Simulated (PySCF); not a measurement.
# C2H6BNO: core binding energies at several levels of theory, part 3 of 3

PySCF 2.14.0. Atoms count from 0. Earlier steps stand in the parts before.

### 8 Core holes by ΔSCF: SCAN, X2C

What the job is given:

```
{"job": {"kind": "xps", "basis": "pcX-1"}, "charge": 0, "multiplicity": 1}
C     -2.276909     0.272740     0.344930
C     -0.888713     0.005908     0.034203
N      0.209880    -0.208548    -0.230903
B      1.793118    -0.471217    -0.630217
O      2.490731     0.753329    -0.488786
H     -2.924913    -0.240941    -0.379868
H     -2.466991     1.354289     0.288836
H     -2.516130    -0.082564     1.357475
H      1.658623    -0.836986    -1.794051
H      2.073141    -1.390785     0.141525
H      2.886130     0.820377     0.382206
```

Method: delta-SCF UKS SCAN, pcX-1 on the ionised atom, pcseg-1 elsewhere, spin-free X2C.

The program printed:

```text
ground state, core basis on atom 0 (C), 110 functions
  cycle   1  E = -234.48305771  |g| = 7.53e-01
  cycle   2  E = -233.37436180  |g| = 2.19e+00
  cycle   3  E = -234.59417785  |g| = 2.40e-01
  cycle   4  E = -234.60765344  |g| = 1.17e-01
  cycle   5  E = -234.60914391  |g| = 9.29e-02
  cycle   6  E = -234.61101547  |g| = 1.60e-02
  cycle   7  E = -234.61107341  |g| = 3.45e-03
  cycle   8  E = -234.61107762  |g| = 8.04e-04
  cycle   9  E = -234.61107834  |g| = 1.74e-04
  E(ground) = -234.62111146 Eh
hole in C 1s of atom 0
  cycle   1  E = -223.28257669  |g| = 1.50e+00
  cycle   2  E = -214.70328982  |g| = 3.82e+00
  cycle   3  E = -223.21074525  |g| = 1.11e+00
  cycle   4  E = -223.63114034  |g| = 6.84e-01
  cycle   5  E = -223.63832336  |g| = 6.01e-01
  cycle   6  E = -223.82776895  |g| = 6.76e-02
  cycle   7  E = -223.82967162  |g| = 3.61e-02
  cycle   8  E = -223.83037692  |g| = 8.78e-03
  cycle   9  E = -223.83041875  |g| = 5.00e-03
  cycle  10  E = -223.83043864  |g| = 1.93e-03
  cycle  11  E = -223.83044533  |g| = 1.02e-03
  cycle  12  E = -223.83044795  |g| = 5.19e-04
  cycle  13  E = -223.83044961  |g| = 2.57e-04
  E(ion) = -223.84000899 Eh   <S^2> = 0.7686   hole on atom = 1.000   binding energy = 293.369 eV
ground state, core basis on atom 1 (C), 110 functions
  cycle   1  E = -234.61050867  |g| = 5.05e-02
  cycle   2  E = -234.60933915  |g| = 8.81e-02
  cycle   3  E = -234.61083730  |g| = 3.12e-02
  cycle   4  E = -234.61106038  |g| = 4.27e-03
  cycle   5  E = -234.61106505  |g| = 9.18e-04
  cycle   6  E = -234.61106469  |g| = 3.58e-04
  E(ground) = -234.62234483 Eh
hole in C 1s of atom 1
  cycle   1  E = -223.27034520  |g| = 1.50e+00
  cycle   2  E = -218.35521966  |g| = 2.87e+00
  cycle   3  E = -223.10603558  |g| = 1.24e+00
  cycle   4  E = -223.60072088  |g| = 6.93e-01
  cycle   5  E = -223.69641199  |g| = 5.38e-01
  cycle   6  E = -223.81903580  |g| = 1.54e-01
  cycle   7  E = -223.83353012  |g| = 5.02e-02
  cycle   8  E = -223.83494725  |g| = 2.56e-02
  cycle   9  E = -223.83546915  |g| = 6.06e-03
  cycle  10  E = -223.83552956  |g| = 3.60e-03
  cycle  11  E = -223.83556477  |g| = 2.00e-03
  cycle  12  E = -223.83557162  |g| = 1.07e-03
  cycle  13  E = -223.83557251  |g| = 2.52e-04
  E(ion) = -223.84608025 Eh   <S^2> = 0.8476   hole on atom = 1.000   binding energy = 293.237 eV
ground state, core basis on atom 2 (N), 110 functions
  cycle   1  E = -234.61304975  |g| = 7.50e-02
  cycle   2  E = -234.60485840  |g| = 2.07e-01
  cycle   3  E = -234.61410917  |g| = 1.04e-02
  cycle   4  E = -234.61413310  |g| = 4.18e-03
  cycle   5  E = -234.61413829  |g| = 5.56e-04
  cycle   6  E = -234.61413943  |g| = 1.81e-04
  E(ground) = -234.62259339 Eh
hole in N 1s of atom 2
  cycle   1  E = -218.96477173  |g| = 1.85e+00
  cycle   2  E = -213.50987218  |g| = 3.02e+00
  cycle   3  E = -218.49337800  |g| = 1.54e+00
  cycle   4  E = -219.58178917  |g| = 4.08e-01
  cycle   5  E = -219.64708532  |g| = 2.18e-01
  cycle   6  E = -219.66707130  |g| = 4.72e-02
  cycle   7  E = -219.66813428  |g| = 1.99e-02
  cycle   8  E = -219.66821369  |g| = 1.56e-02
  cycle   9  E = -219.66842999  |g| = 5.74e-03
  cycle  10  E = -219.66852445  |g| = 3.41e-03
  cycle  11  E = -219.66858702  |g| = 2.21e-03
  cycle  12  E = -219.66860921  |g| = 1.43e-03
  cycle  13  E = -219.66861582  |g| = 7.44e-04
  cycle  14  E = -219.66861666  |g| = 3.60e-04
  E(ion) = -219.67716467 Eh   <S^2> = 0.8210   hole on atom = 1.000   binding energy = 406.686 eV
ground state, core basis on atom 3 (B), 110 functions
  cycle   1  E = -234.60903820  |g| = 4.62e-02
  cycle   2  E = -234.60639070  |g| = 1.16e-01
  cycle   3  E = -234.60938957  |g| = 1.27e-02
  cycle   4  E = -234.60942436  |g| = 4.22e-03
  cycle   5  E = -234.60942980  |g| = 5.51e-04
  cycle   6  E = -234.60943039  |g| = 2.21e-04
  E(ground) = -234.62135846 Eh
hole in B 1s of atom 3
  cycle   1  E = -227.03904517  |g| = 1.17e+00
  cycle   2  E = -226.50498848  |g| = 1.47e+00
  cycle   3  E = -227.29591924  |g| = 5.74e-01
  cycle   4  E = -227.37153194  |g| = 3.84e-01
  cycle   5  E = -227.43138001  |g| = 1.12e-01
  cycle   6  E = -227.43613010  |g| = 2.91e-02
  cycle   7  E = -227.43646933  |g| = 9.11e-03
  cycle   8  E = -227.43650743  |g| = 3.91e-03
  cycle   9  E = -227.43651812  |g| = 9.19e-04
  cycle  10  E = -227.43651895  |g| = 5.62e-04
  cycle  11  E = -227.43651956  |g| = 2.73e-04
  E(ion) = -227.44961389 Eh   <S^2> = 0.7659   hole on atom = 1.000   binding energy = 195.153 eV
ground state, core basis on atom 4 (O), 110 functions
  cycle   1  E = -234.61159539  |g| = 2.36e-02
  cycle   2  E = -234.61158871  |g| = 1.10e-02
  cycle   3  E = -234.61157317  |g| = 1.39e-02
  cycle   4  E = -234.61160926  |g| = 4.80e-03
  cycle   5  E = -234.61161354  |g| = 9.86e-04
  cycle   6  E = -234.61161373  |g| = 1.20e-04
  E(ground) = -234.61903142 Eh
hole in O 1s of atom 4
  cycle   1  E = -214.07482401  |g| = 2.21e+00
  cycle   2  E = -213.80142612  |g| = 2.05e+00
  cycle   3  E = -214.82113443  |g| = 3.85e-01
  cycle   4  E = -214.79801538  |g| = 3.86e-01
  cycle   5  E = -214.86585087  |g| = 4.83e-02
  cycle   6  E = -214.86677133  |g| = 1.55e-02
  cycle   7  E = -214.86690009  |g| = 4.53e-03
  cycle   8  E = -214.86691058  |g| = 1.32e-03
  cycle   9  E = -214.86691138  |g| = 5.08e-04
  cycle  10  E = -214.86691198  |g| = 1.75e-04
  E(ion) = -214.87687630 Eh   <S^2> = 0.7608   hole on atom = 1.000   binding energy = 537.211 eV
```

It took 19 s on 1 thread of Arm Neoverse V1, shared host; peak memory 0.48 GiB.

The holes in one table. −ε is the ground-state orbital energy:

| hole | stands for | environment | ΔSCF (eV) | −ε (eV) | ⟨S²⟩ |
| --- | --- | --- | --- | --- | --- |
| C1s on C0 | C0 | methyl carbon α to a nitrile | 293.37 | 275.9 | 0.769 |
| C1s on C1 | C1 | nitrilium-type carbon | 293.24 | 276.2 | 0.848 |
| N1s on N2 | N2 | donor nitrogen of a Lewis adduct | 406.69 | 387.7 | 0.821 |
| B1s on B3 | B3 | boron bonded to N, O, 2 H | 195.15 | 179.1 | 0.766 |
| O1s on O4 | O4 | oxygen bonded to B, H | 537.21 | 514.8 | 0.761 |

### 9 Core holes by ΔSCF: SCAN, X2C

Settings changed since step 8:

```diff
@@ -1,2 +1,2 @@
-{"job": {"kind": "xps", "basis": "pcX-1"}, "charge": 0, "multiplicity": 1}
+{"job": {"kind": "xps", "basis": "def2-TZVP"}, "charge": 0, "multiplicity": 1}
 C     -2.276909     0.272740     0.344930
```

With the program's defaults for keys left out, this is: delta-SCF UKS SCAN, def2-TZVP on the ionised atom, pcseg-1 elsewhere, spin-free X2C.

The program printed:

```text
ground state, core basis on atom 0 (C), 117 functions
  cycle   1  E = -234.50152234  |g| = 7.53e-01
  cycle   2  E = -233.34895552  |g| = 2.21e+00
  cycle   3  E = -234.61129609  |g| = 2.50e-01
  cycle   4  E = -234.62643428  |g| = 1.13e-01
  cycle   5  E = -234.62809793  |g| = 8.39e-02
  cycle   6  E = -234.62960126  |g| = 1.81e-02
  cycle   7  E = -234.62967699  |g| = 3.63e-03
  cycle   8  E = -234.62968110  |g| = 8.27e-04
  cycle   9  E = -234.62968089  |g| = 1.80e-04
  E(ground) = -234.64023443 Eh
hole in C 1s of atom 0
  cycle   1  E = -223.30075624  |g| = 1.46e+00
  cycle   2  E = -213.86678871  |g| = 3.85e+00
  cycle   3  E = -223.22676947  |g| = 1.10e+00
  cycle   4  E = -223.64295089  |g| = 6.74e-01
  cycle   5  E = -223.63606943  |g| = 6.10e-01
  cycle   6  E = -223.83350854  |g| = 6.45e-02
  cycle   7  E = -223.83531809  |g| = 3.58e-02
  cycle   8  E = -223.83602394  |g| = 8.00e-03
  cycle   9  E = -223.83605853  |g| = 5.40e-03
  cycle  10  E = -223.83608182  |g| = 1.99e-03
  cycle  11  E = -223.83608937  |g| = 1.14e-03
  cycle  12  E = -223.83609289  |g| = 6.65e-04
  cycle  13  E = -223.83609437  |g| = 3.30e-04
  E(ion) = -223.84578346 Eh   <S^2> = 0.7681   hole on atom = 1.000   binding energy = 293.732 eV
ground state, core basis on atom 1 (C), 117 functions
  cycle   1  E = -234.63426510  |g| = 2.35e-02
  cycle   2  E = -234.63394489  |g| = 4.50e-02
  cycle   3  E = -234.63435174  |g| = 1.36e-02
  cycle   4  E = -234.63439342  |g| = 2.77e-03
  cycle   5  E = -234.63439506  |g| = 4.46e-04
  E(ground) = -234.64639011 Eh
hole in C 1s of atom 1
  cycle   1  E = -223.29445380  |g| = 1.47e+00
  cycle   2  E = -218.38378722  |g| = 2.73e+00
  cycle   3  E = -223.10498142  |g| = 1.24e+00
  cycle   4  E = -223.59486299  |g| = 6.97e-01
  cycle   5  E = -223.73660570  |g| = 4.89e-01
  cycle   6  E = -223.80503665  |g| = 2.36e-01
  cycle   7  E = -223.84377964  |g| = 4.18e-02
  cycle   8  E = -223.84445073  |g| = 2.94e-02
  cycle   9  E = -223.84508886  |g| = 6.03e-03
  cycle  10  E = -223.84514735  |g| = 3.83e-03
  cycle  11  E = -223.84518414  |g| = 2.24e-03
  cycle  12  E = -223.84519288  |g| = 1.58e-03
  cycle  13  E = -223.84519559  |g| = 2.69e-04
  E(ion) = -223.85579010 Eh   <S^2> = 0.8391   hole on atom = 1.000   binding energy = 293.627 eV
ground state, core basis on atom 2 (N), 117 functions
  cycle   1  E = -234.64443520  |g| = 2.91e-02
  cycle   2  E = -234.64356912  |g| = 6.92e-02
  cycle   3  E = -234.64457884  |g| = 1.14e-02
  cycle   4  E = -234.64460908  |g| = 2.98e-03
  cycle   5  E = -234.64461271  |g| = 1.15e-03
  cycle   6  E = -234.64461121  |g| = 2.42e-04
  E(ground) = -234.65346084 Eh
hole in N 1s of atom 2
  cycle   1  E = -218.99529047  |g| = 1.80e+00
  cycle   2  E = -213.62787604  |g| = 2.89e+00
  cycle   3  E = -218.49436272  |g| = 1.54e+00
  cycle   4  E = -219.57877881  |g| = 4.40e-01
  cycle   5  E = -219.65741471  |g| = 2.45e-01
  cycle   6  E = -219.66934117  |g| = 1.32e-01
  cycle   7  E = -219.68074603  |g| = 4.61e-02
  cycle   8  E = -219.68252338  |g| = 1.16e-02
  cycle   9  E = -219.68265753  |g| = 5.23e-03
  cycle  10  E = -219.68273696  |g| = 3.99e-03
  cycle  11  E = -219.68279935  |g| = 2.67e-03
  cycle  12  E = -219.68283695  |g| = 1.71e-03
  cycle  13  E = -219.68285186  |g| = 9.35e-04
  cycle  14  E = -219.68285554  |g| = 4.31e-04
  E(ion) = -219.69134428 Eh   <S^2> = 0.8176   hole on atom = 1.000   binding energy = 407.140 eV
ground state, core basis on atom 3 (B), 117 functions
  cycle   1  E = -234.62572049  |g| = 3.11e-02
  cycle   2  E = -234.62561358  |g| = 3.39e-02
  cycle   3  E = -234.62580722  |g| = 2.01e-02
  cycle   4  E = -234.62589476  |g| = 4.52e-03
  cycle   5  E = -234.62589957  |g| = 1.17e-03
  cycle   6  E = -234.62590007  |g| = 2.90e-04
  E(ground) = -234.63753111 Eh
hole in B 1s of atom 3
  cycle   1  E = -227.05337697  |g| = 1.15e+00
  cycle   2  E = -226.56927466  |g| = 1.36e+00
  cycle   3  E = -227.28225413  |g| = 6.04e-01
  cycle   4  E = -227.37886761  |g| = 3.70e-01
  cycle   5  E = -227.43614681  |g| = 1.01e-01
  cycle   6  E = -227.44000513  |g| = 2.89e-02
  cycle   7  E = -227.44034377  |g| = 8.46e-03
  cycle   8  E = -227.44038009  |g| = 3.24e-03
  cycle   9  E = -227.44038783  |g| = 9.11e-04
  cycle  10  E = -227.44038841  |g| = 5.48e-04
  cycle  11  E = -227.44038872  |g| = 2.66e-04
  E(ion) = -227.45376053 Eh   <S^2> = 0.7635   hole on atom = 1.000   binding energy = 195.480 eV
ground state, core basis on atom 4 (O), 117 functions
  cycle   1  E = -234.65556805  |g| = 4.23e-02
  cycle   2  E = -234.65497620  |g| = 7.04e-02
  cycle   3  E = -234.65582236  |g| = 6.18e-03
  cycle   4  E = -234.65582689  |g| = 3.81e-03
  cycle   5  E = -234.65582939  |g| = 1.59e-03
  cycle   6  E = -234.65582947  |g| = 2.29e-04
  E(ground) = -234.66389261 Eh
hole in O 1s of atom 4
  cycle   1  E = -214.11097214  |g| = 2.13e+00
  cycle   2  E = -213.86780514  |g| = 1.84e+00
  cycle   3  E = -214.82655488  |g| = 4.35e-01
  cycle   4  E = -214.81793114  |g| = 3.95e-01
  cycle   5  E = -214.88902221  |g| = 4.90e-02
  cycle   6  E = -214.89000821  |g| = 1.39e-02
  cycle   7  E = -214.89011566  |g| = 4.14e-03
  cycle   8  E = -214.89012462  |g| = 1.28e-03
  cycle   9  E = -214.89012502  |g| = 4.96e-04
  E(ion) = -214.90023890 Eh   <S^2> = 0.7606   hole on atom = 1.000   binding energy = 537.796 eV
```

Run time: 21 s. Hardware: 1 thread of Arm Neoverse V1, shared host; peak memory 0.48 GiB.

Binding energies by hole, beside the orbital energy of the ground state; the difference holds orbital relaxation and, for a density functional, its self-interaction error:

| hole | stands for | environment | ΔSCF (eV) | −ε (eV) | ⟨S²⟩ |
| --- | --- | --- | --- | --- | --- |
| C1s on C0 | C0 | methyl carbon α to a nitrile | 293.73 | 275.9 | 0.768 |
| C1s on C1 | C1 | nitrilium-type carbon | 293.63 | 276.2 | 0.839 |
| N1s on N2 | N2 | donor nitrogen of a Lewis adduct | 407.14 | 387.6 | 0.818 |
| B1s on B3 | B3 | boron bonded to N, O, 2 H | 195.48 | 179.1 | 0.763 |
| O1s on O4 | O4 | oxygen bonded to B, H | 537.80 | 515.0 | 0.761 |

### 10 Core-electron binding energies: SCAN, non-relativistic

Settings changed since step 9:

```diff
@@ -1,2 +1,2 @@
-{"job": {"kind": "xps", "basis": "def2-TZVP"}, "charge": 0, "multiplicity": 1}
+{"job": {"kind": "xps", "x2c": false}, "charge": 0, "multiplicity": 1}
 C     -2.276909     0.272740     0.344930
```

Level: delta-SCF UKS SCAN, pcX-2 on the ionised atom, pcseg-1 elsewhere, non-relativistic.

The program printed:

```text
ground state, core basis on atom 0 (C), 131 functions
  cycle   1  E = -234.38928779  |g| = 7.51e-01
  cycle   2  E = -233.31363339  |g| = 2.16e+00
  cycle   3  E = -234.49909893  |g| = 2.40e-01
  cycle   4  E = -234.51319010  |g| = 1.07e-01
  cycle   5  E = -234.51500676  |g| = 6.97e-02
  cycle   6  E = -234.51600705  |g| = 2.01e-02
  cycle   7  E = -234.51609850  |g| = 3.56e-03
  cycle   8  E = -234.51610221  |g| = 8.16e-04
  cycle   9  E = -234.51610203  |g| = 1.67e-04
  E(ground) = -234.52624786 Eh
hole in C 1s of atom 0
  cycle   1  E = -223.18925982  |g| = 1.50e+00
  cycle   2  E = -213.75256579  |g| = 3.97e+00
  cycle   3  E = -223.12763505  |g| = 1.11e+00
  cycle   4  E = -223.52662031  |g| = 7.08e-01
  cycle   5  E = -223.57103693  |g| = 5.62e-01
  cycle   6  E = -223.73691527  |g| = 7.41e-02
  cycle   7  E = -223.73922698  |g| = 3.76e-02
  cycle   8  E = -223.74001089  |g| = 9.06e-03
  cycle   9  E = -223.74005284  |g| = 5.63e-03
  cycle  10  E = -223.74007713  |g| = 2.18e-03
  cycle  11  E = -223.74008695  |g| = 1.28e-03
  cycle  12  E = -223.74009079  |g| = 7.14e-04
  cycle  13  E = -223.74009349  |g| = 3.34e-04
  E(ion) = -223.74968403 Eh   <S^2> = 0.7696   hole on atom = 1.000   binding energy = 293.245 eV
ground state, core basis on atom 1 (C), 131 functions
  cycle   1  E = -234.52153590  |g| = 4.37e-02
  cycle   2  E = -234.52121280  |g| = 4.49e-02
  cycle   3  E = -234.52132443  |g| = 3.85e-02
  cycle   4  E = -234.52163622  |g| = 9.04e-03
  cycle   5  E = -234.52165698  |g| = 5.05e-04
  cycle   6  E = -234.52165721  |g| = 3.26e-04
  E(ground) = -234.53322105 Eh
hole in C 1s of atom 1
  cycle   1  E = -223.18332453  |g| = 1.50e+00
  cycle   2  E = -218.21877425  |g| = 2.90e+00
  cycle   3  E = -223.03922670  |g| = 1.22e+00
  cycle   4  E = -223.52224061  |g| = 6.88e-01
  cycle   5  E = -223.60990013  |g| = 5.42e-01
  cycle   6  E = -223.73709411  |g| = 1.43e-01
  cycle   7  E = -223.74890547  |g| = 5.35e-02
  cycle   8  E = -223.75059763  |g| = 2.47e-02
  cycle   9  E = -223.75108512  |g| = 6.33e-03
  cycle  10  E = -223.75115086  |g| = 3.86e-03
  cycle  11  E = -223.75118754  |g| = 2.03e-03
  cycle  12  E = -223.75119548  |g| = 1.22e-03
  cycle  13  E = -223.75119609  |g| = 3.35e-04
  E(ion) = -223.76175377 Eh   <S^2> = 0.8519   hole on atom = 1.000   binding energy = 293.107 eV
ground state, core basis on atom 2 (N), 131 functions
  cycle   1  E = -234.53171480  |g| = 4.82e-02
  cycle   2  E = -234.53127114  |g| = 5.05e-02
  cycle   3  E = -234.53136887  |g| = 4.52e-02
  cycle   4  E = -234.53180185  |g| = 7.40e-03
  cycle   5  E = -234.53181344  |g| = 1.34e-03
  cycle   6  E = -234.53181499  |g| = 3.31e-04
  E(ground) = -234.54023883 Eh
hole in N 1s of atom 2
  cycle   1  E = -218.88854780  |g| = 1.86e+00
  cycle   2  E = -213.46187189  |g| = 3.05e+00
  cycle   3  E = -218.43998306  |g| = 1.53e+00
  cycle   4  E = -219.51447603  |g| = 4.02e-01
  cycle   5  E = -219.57307872  |g| = 2.22e-01
  cycle   6  E = -219.59547961  |g| = 4.51e-02
  cycle   7  E = -219.59584525  |g| = 4.12e-02
  cycle   8  E = -219.59680989  |g| = 1.54e-02
  cycle   9  E = -219.59705365  |g| = 5.39e-03
  cycle  10  E = -219.59714776  |g| = 3.54e-03
  cycle  11  E = -219.59721655  |g| = 2.04e-03
  cycle  12  E = -219.59723704  |g| = 1.36e-03
  cycle  13  E = -219.59724080  |g| = 4.41e-04
  E(ion) = -219.60535580 Eh   <S^2> = 0.8213   hole on atom = 1.000   binding energy = 406.399 eV
ground state, core basis on atom 3 (B), 131 functions
  cycle   1  E = -234.51027417  |g| = 4.24e-02
  cycle   2  E = -234.51024933  |g| = 2.88e-02
  cycle   3  E = -234.51044230  |g| = 9.68e-03
  cycle   4  E = -234.51046108  |g| = 6.16e-03
  cycle   5  E = -234.51046877  |g| = 1.50e-03
  cycle   6  E = -234.51046899  |g| = 2.42e-04
  E(ground) = -234.52248002 Eh
hole in B 1s of atom 3
  cycle   1  E = -226.93878114  |g| = 1.17e+00
  cycle   2  E = -226.37911557  |g| = 1.50e+00
  cycle   3  E = -227.20308657  |g| = 5.66e-01
  cycle   4  E = -227.27247185  |g| = 3.90e-01
  cycle   5  E = -227.33425404  |g| = 1.11e-01
  cycle   6  E = -227.33885532  |g| = 3.06e-02
  cycle   7  E = -227.33922163  |g| = 9.67e-03
  cycle   8  E = -227.33926375  |g| = 4.08e-03
  cycle   9  E = -227.33927428  |g| = 9.68e-04
  cycle  10  E = -227.33927565  |g| = 5.76e-04
  cycle  11  E = -227.33927653  |g| = 2.84e-04
  E(ion) = -227.35217435 Eh   <S^2> = 0.7664   hole on atom = 1.000   binding energy = 195.114 eV
ground state, core basis on atom 4 (O), 131 functions
  cycle   1  E = -234.54370827  |g| = 5.80e-02
  cycle   2  E = -234.54339208  |g| = 5.35e-02
  cycle   3  E = -234.54375067  |g| = 2.79e-02
  cycle   4  E = -234.54387696  |g| = 3.53e-03
  cycle   5  E = -234.54388029  |g| = 1.54e-03
  cycle   6  E = -234.54387940  |g| = 5.23e-04
  cycle   7  E = -234.54387857  |g| = 6.35e-05
  E(ground) = -234.55158110 Eh
hole in O 1s of atom 4
  cycle   1  E = -214.01135551  |g| = 2.21e+00
  cycle   2  E = -213.72931564  |g| = 2.09e+00
  cycle   3  E = -214.77288210  |g| = 3.76e-01
  cycle   4  E = -214.74465483  |g| = 3.91e-01
  cycle   5  E = -214.81399549  |g| = 5.48e-02
  cycle   6  E = -214.81519308  |g| = 1.68e-02
  cycle   7  E = -214.81534720  |g| = 4.39e-03
  cycle   8  E = -214.81535721  |g| = 1.40e-03
  cycle   9  E = -214.81535816  |g| = 5.22e-04
  cycle  10  E = -214.81535821  |g| = 1.97e-04
  E(ion) = -214.82475952 Eh   <S^2> = 0.7613   hole on atom = 1.000   binding energy = 536.794 eV
```

Wall time 22 s (1 thread of Arm Neoverse V1, shared host); peak memory 0.48 GiB.

Binding energies by hole, beside the orbital energy of the ground state; the difference holds orbital relaxation and, for a density functional, its self-interaction error:

| hole | stands for | environment | ΔSCF (eV) | −ε (eV) | ⟨S²⟩ |
| --- | --- | --- | --- | --- | --- |
| C1s on C0 | C0 | methyl carbon α to a nitrile | 293.25 | 275.9 | 0.770 |
| C1s on C1 | C1 | nitrilium-type carbon | 293.11 (doubtful) | 276.2 | 0.852 |
| N1s on N2 | N2 | donor nitrogen of a Lewis adduct | 406.40 | 387.5 | 0.821 |
| B1s on B3 | B3 | boron bonded to N, O, 2 H | 195.11 | 179.1 | 0.766 |
| O1s on O4 | O4 | oxygen bonded to B, H | 536.79 | 514.8 | 0.761 |

Doubtful: the ion did not converge, its hole moved, or its ⟨S²⟩ is well above 0.75.

### 11 Results

What follows sums up all 3 parts.

| quantity | value |
| --- | --- |
| point group | C1 |
| rotational constants (main isotopes) | 22.04, 2.03, 1.93 GHz |
| C1s binding energies, SCAN/pcX-2 (standing for 1 of 2 atoms) | C0 293.35 eV |
| N1s binding energies, SCAN/pcX-2 | N2 406.61 eV |
| B1s binding energies, SCAN/pcX-2 | B3 195.16 eV |
| O1s binding energies, SCAN/pcX-2 | O4 537.18 eV |
| C1s binding energies, B3LYP/pcX-2 | C1 293.56, C0 293.50 eV |
| N1s binding energies, B3LYP/pcX-2 | N2 406.73 eV |
| B1s binding energies, B3LYP/pcX-2 | B3 195.47 eV |
| O1s binding energies, B3LYP/pcX-2 | O4 536.99 eV |
| C1s binding energies, PBE0/pcX-2 | C1 293.03, C0 292.94 eV |
| N1s binding energies, PBE0/pcX-2 | N2 406.28 eV |
| B1s binding energies, PBE0/pcX-2 | B3 194.74 eV |
| O1s binding energies, PBE0/pcX-2 | O4 536.45 eV |
| C1s binding energies, PBE/pcX-2 | C0 292.37, C1 292.20 eV |
| N1s binding energies, PBE/pcX-2 | N2 405.64 eV |
| B1s binding energies, PBE/pcX-2 | B3 194.35 eV |
| O1s binding energies, PBE/pcX-2 | O4 536.23 eV |
| C1s binding energies, HF/pcX-2 (standing for 1 of 2 atoms) | C0 293.65 eV |
| B1s binding energies, HF/pcX-2 | B3 195.21 eV |
| O1s binding energies, HF/pcX-2 | O4 536.43 eV |
| C1s binding energies, SCAN/pcX-1 | C0 293.37, C1 293.24 eV |
| N1s binding energies, SCAN/pcX-1 | N2 406.69 eV |
| B1s binding energies, SCAN/pcX-1 | B3 195.15 eV |
| O1s binding energies, SCAN/pcX-1 | O4 537.21 eV |
| C1s binding energies, SCAN/def2-TZVP | C0 293.73, C1 293.63 eV |
| N1s binding energies, SCAN/def2-TZVP | N2 407.14 eV |
| B1s binding energies, SCAN/def2-TZVP | B3 195.48 eV |
| O1s binding energies, SCAN/def2-TZVP | O4 537.80 eV |
| C1s binding energies, SCAN/pcX-2, non-relativistic (standing for 1 of 2 atoms) | C0 293.25 eV |
| N1s binding energies, SCAN/pcX-2, non-relativistic | N2 406.40 eV |
| B1s binding energies, SCAN/pcX-2, non-relativistic | B3 195.11 eV |
| O1s binding energies, SCAN/pcX-2, non-relativistic | O4 536.79 eV |

**Reading.** Single values in the summary come from the first sound run of each kind (SCAN/pcX-2), which need not be the best level. The start of the PBE0/def2-SVP relaxation was shaken at random by about 0.01 Å, so part of the energy gained, and of the first lengths quoted, undoes that. Over 45 steps the energy fell by 0.223 eV; of the close pairs, B3–H8 changed most, 1.173 to 1.227 Å. At B3LYP/pcX-2: the C1s levels computed lie within 0.06 eV of one another, too close to rank. At PBE0/pcX-2: The C1s levels kept as sound span 0.09 eV, from C0 (methyl carbon α to a nitrile) up to C1 (nitrilium-type carbon). At PBE/pcX-2: C0 (methyl carbon α to a nitrile) binds its C1s electron 0.16 eV more tightly than C1 (nitrilium-type carbon). At SCAN/pcX-1: The C1s levels kept as sound span 0.13 eV, from C1 (nitrilium-type carbon) up to C0 (methyl carbon α to a nitrile). At SCAN/def2-TZVP: C0 (methyl carbon α to a nitrile) binds its C1s electron 0.10 eV more tightly than C1 (nitrilium-type carbon). The geometry optimisation behind these runs did not converge, so the values belong to an unrelaxed structure.
